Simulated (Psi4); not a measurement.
**[SiCl3]+ (SMILES Cl[Si+](Cl)Cl) at CAM-B3LYP/6-31G(d) (spherical functions, sweep point 4)**

Aim: the vertical ionisation energy of [SiCl3]+ at CAM-B3LYP/6-31G* (spherical functions, sweep point 4), from 2 runs. 

The results are computed with Psi4 1.11.

4 further runs of the same task are left out: 4 set aside as unsound or not needed. Runs told in other sessions of the task aren't counted.

**1. The molecule**

The species is [SiCl3]+ (4 atoms), meant as a singlet with charge +1. As SMILES, `Cl[Si+](Cl)Cl`. The coordinates come from a PBE0-D4/def2-TZVP relaxation.

Bond lengths: Cl1–Si2 1.947 Å, Si2–Cl3 1.947 Å, Si2–Cl4 1.947 Å. Angles: Cl1–Si2–Cl3 120.0°, Cl1–Si2–Cl4 120.0°, Cl3–Si2–Cl4 120.0°.

**2. The energy at CAM-B3LYP/6-31G(d) (spherical functions, sweep point 4)**

File cl3si.in:

```
memory 1600 MB

molecule system {
  1 1
  Cl    -2.94041385    -1.17597657     1.87252962
  Si     0.00000000    -0.00018897    -0.00018897
  Cl     3.34859469    -1.26536061     0.84943189
  Cl    -0.40818084     2.44152615    -2.72177254
  units au
  symmetry c1
}

set puream true
set scf_type pk
set dft_radial_points 50
set dft_spherical_points 194

e_tot, wfn = energy('cam-b3lyp/6-31G*', return_wfn=True)
print_variables()
```

The run is started by

```
psi4 -n 1 cl3si.in cl3si.out
```

cl3si.out:

```text
[...]
  Running in c1 symmetry.
[...]
  Nuclear repulsion =  330.127151137488966
[...]
  Multiplicity = 1
[...]
  Nalpha       = 32
  Nbeta        = 32
[...]
    Number of basis functions: 72
[...]
   @RKS iter   1: -1669.80980204754201    5.85535e-01   3.42050e-03 DIIS/ADIIS
[...]
   @RKS iter   7: -1669.84957599970903   -1.24419e-08   1.79689e-07 DIIS
[...]
    Orbital Energies [Eh]
    ---------------------
    Doubly Occupied:
       1A   -101.859706     2A   -101.859699     3A   -101.859680
       4A    -66.582312     5A     -9.794230     6A     -9.794222
       7A     -9.794154     8A     -7.556712     9A     -7.556699
      10A     -7.556667    11A     -7.549794    12A     -7.549777
      13A     -7.549773    14A     -7.548148    15A     -7.548135
      16A     -7.548129    17A     -5.734858    18A     -4.096849
      19A     -4.092016    20A     -4.091995    21A     -1.213384
      22A     -1.169764    23A     -1.169760    24A     -0.843220
      25A     -0.742802    26A     -0.742800    27A     -0.697433
      28A     -0.657942    29A     -0.657941    30A     -0.644313
      31A     -0.644309    32A     -0.621126
[...]
  @RKS Final Energy: -1669.84957599970903
   => Energetics <=
    Nuclear Repulsion Energy =            330.1271511374889656
    One-Electron Energy =               -2949.3360458908055080
    Two-Electron Energy =                1030.1939529098578987
    DFT Exchange-Correlation Energy =     -80.8346341562504165
    Empirical Dispersion Energy =           0.0000000000000000
    VV10 Nonlocal Energy =                  0.0000000000000000
    Total Energy =                      -1669.8495759997090317
[...]
 Multipole Moments:
 ------------------------------------------------------------------------------------
     Multipole            Electronic (a.u.)      Nuclear  (a.u.)        Total (a.u.)
 ------------------------------------------------------------------------------------
 L = 1.  Multiply by 2.5417464519 to convert [e a0] to [Debye]
 Dipole X            :          0.0000051            0.0000000            0.0000051
 Dipole Y            :         -0.0001132           -0.0000794           -0.0001926
 Dipole Z            :         -0.0000947           -0.0000794           -0.0001741
 Magnitude           :                                                    0.0002597
[...]
```

It took 6.3 s on 1 thread of Intel Xeon Platinum 8259CL at 2.50GHz (Skylake/Cascade Lake), shared host; peak memory 0.33 GiB.

**3. Doublet [SiCl3]2+, same level**

File job.inp:

```
memory 1.6 GB

molecule {
  2 2
  Cl    -2.94041385    -1.17597657     1.87252962
  Si     0.00000000    -0.00018897    -0.00018897
  Cl     3.34859469    -1.26536061     0.84943189
  Cl    -0.40818084     2.44152615    -2.72177254
  units bohr
  symmetry c1
}

set basis 6-31G*
set reference uks
set puream true
set scf_type pk
set dft_radial_points 50
set dft_spherical_points 194
set maxiter 100

energy_value = energy("cam-b3lyp")
```

The run is started by

```
psi4 job.inp job.out -n 1
```

job.out:

```text
[...]
  Running in c1 symmetry.
[...]
  Nuclear repulsion =  330.127151137488966
[...]
  Multiplicity = 2
[...]
  Nalpha       = 32
  Nbeta        = 31
[...]
    Number of basis functions: 72
[...]
   @UKS iter   1: -1669.13933073897942    1.25601e+00   3.39612e-03 ADIIS/DIIS
[...]
   @UKS iter   8: -1669.18595392236330   -1.58373e-08   9.82790e-07 DIIS
[...]
   @S^2 Observed:                7.589665811E-01
[...]
    Orbital Energies [Eh]
    ---------------------
    Alpha Occupied:
       1A   -102.124441     2A   -102.124437     3A   -102.124417
       4A    -66.814079     5A    -10.054864     6A    -10.054861
       7A    -10.054793     8A     -7.815964     9A     -7.815954
      10A     -7.815952    11A     -7.815516    12A     -7.815506
      13A     -7.815479    14A     -7.807869    15A     -7.807850
      16A     -7.807843    17A     -5.966291    18A     -4.328083
      19A     -4.323545    20A     -4.323524    21A     -1.460338
      22A     -1.419690    23A     -1.419689    24A     -1.078117
      25A     -0.981056    26A     -0.981053    27A     -0.927213
      28A     -0.910081    29A     -0.910079    30A     -0.880516
      31A     -0.878958    32A     -0.878952
[...]
  @UKS Final Energy: -1669.18595392236330
   => Energetics <=
    Nuclear Repulsion Energy =            330.1271511374889656
    One-Electron Energy =               -2933.2963968470339751
    Two-Electron Energy =                1014.5745108991897041
    DFT Exchange-Correlation Energy =     -80.5912191120080763
    Empirical Dispersion Energy =           0.0000000000000000
    VV10 Nonlocal Energy =                  0.0000000000000000
    Total Energy =                      -1669.1859539223635238
  UHF NO Occupations:
  HONO-2 :   30  A 1.9980367
  HONO-1 :   31  A 1.9980363
[...]
 Multipole Moments:
 ------------------------------------------------------------------------------------
     Multipole            Electronic (a.u.)      Nuclear  (a.u.)        Total (a.u.)
 ------------------------------------------------------------------------------------
 L = 1.  Multiply by 2.5417464519 to convert [e a0] to [Debye]
 Dipole X            :         -0.0001649            0.0000000           -0.0001649
 Dipole Y            :         -0.0001497           -0.0000794           -0.0002291
 Dipole Z            :          0.0000190           -0.0000794           -0.0000604
 Magnitude           :                                                    0.0002886
[...]
```

Run time: 7.2 s. Hardware: 1 thread of Intel Xeon Platinum 8259CL at 2.50GHz (Skylake/Cascade Lake), shared host; peak memory 0.33 GiB.

**4. Outcome**

At CAM-B3LYP/6-31G* (spherical functions, sweep point 4):

| quantity | value |
| --- | --- |
| singlet [SiCl3]+: total energy | -1669.84958 Eh |
| singlet [SiCl3]+: HOMO energy | -16.90 eV |
| singlet [SiCl3]+: LUMO energy | -7.45 eV |
| singlet [SiCl3]+: HOMO–LUMO gap | 9.45 eV |
| doublet [SiCl3]2+: total energy | -1669.18595 Eh |
| doublet [SiCl3]2+: HOMO energy (highest over α and β) | -23.20 eV |
| doublet [SiCl3]2+: LUMO energy (lowest over α and β) | -19.21 eV |
| doublet [SiCl3]2+: ⟨S²⟩ | 0.759 |
| vertical ionisation energy (to the doublet dication) | 18.058 eV |

In words: The vertical ionisation energy comes to 18.06 eV (416 kcal/mol). The negative HOMO energy of the first species, 16.90 eV, lies 1.16 eV below that difference.
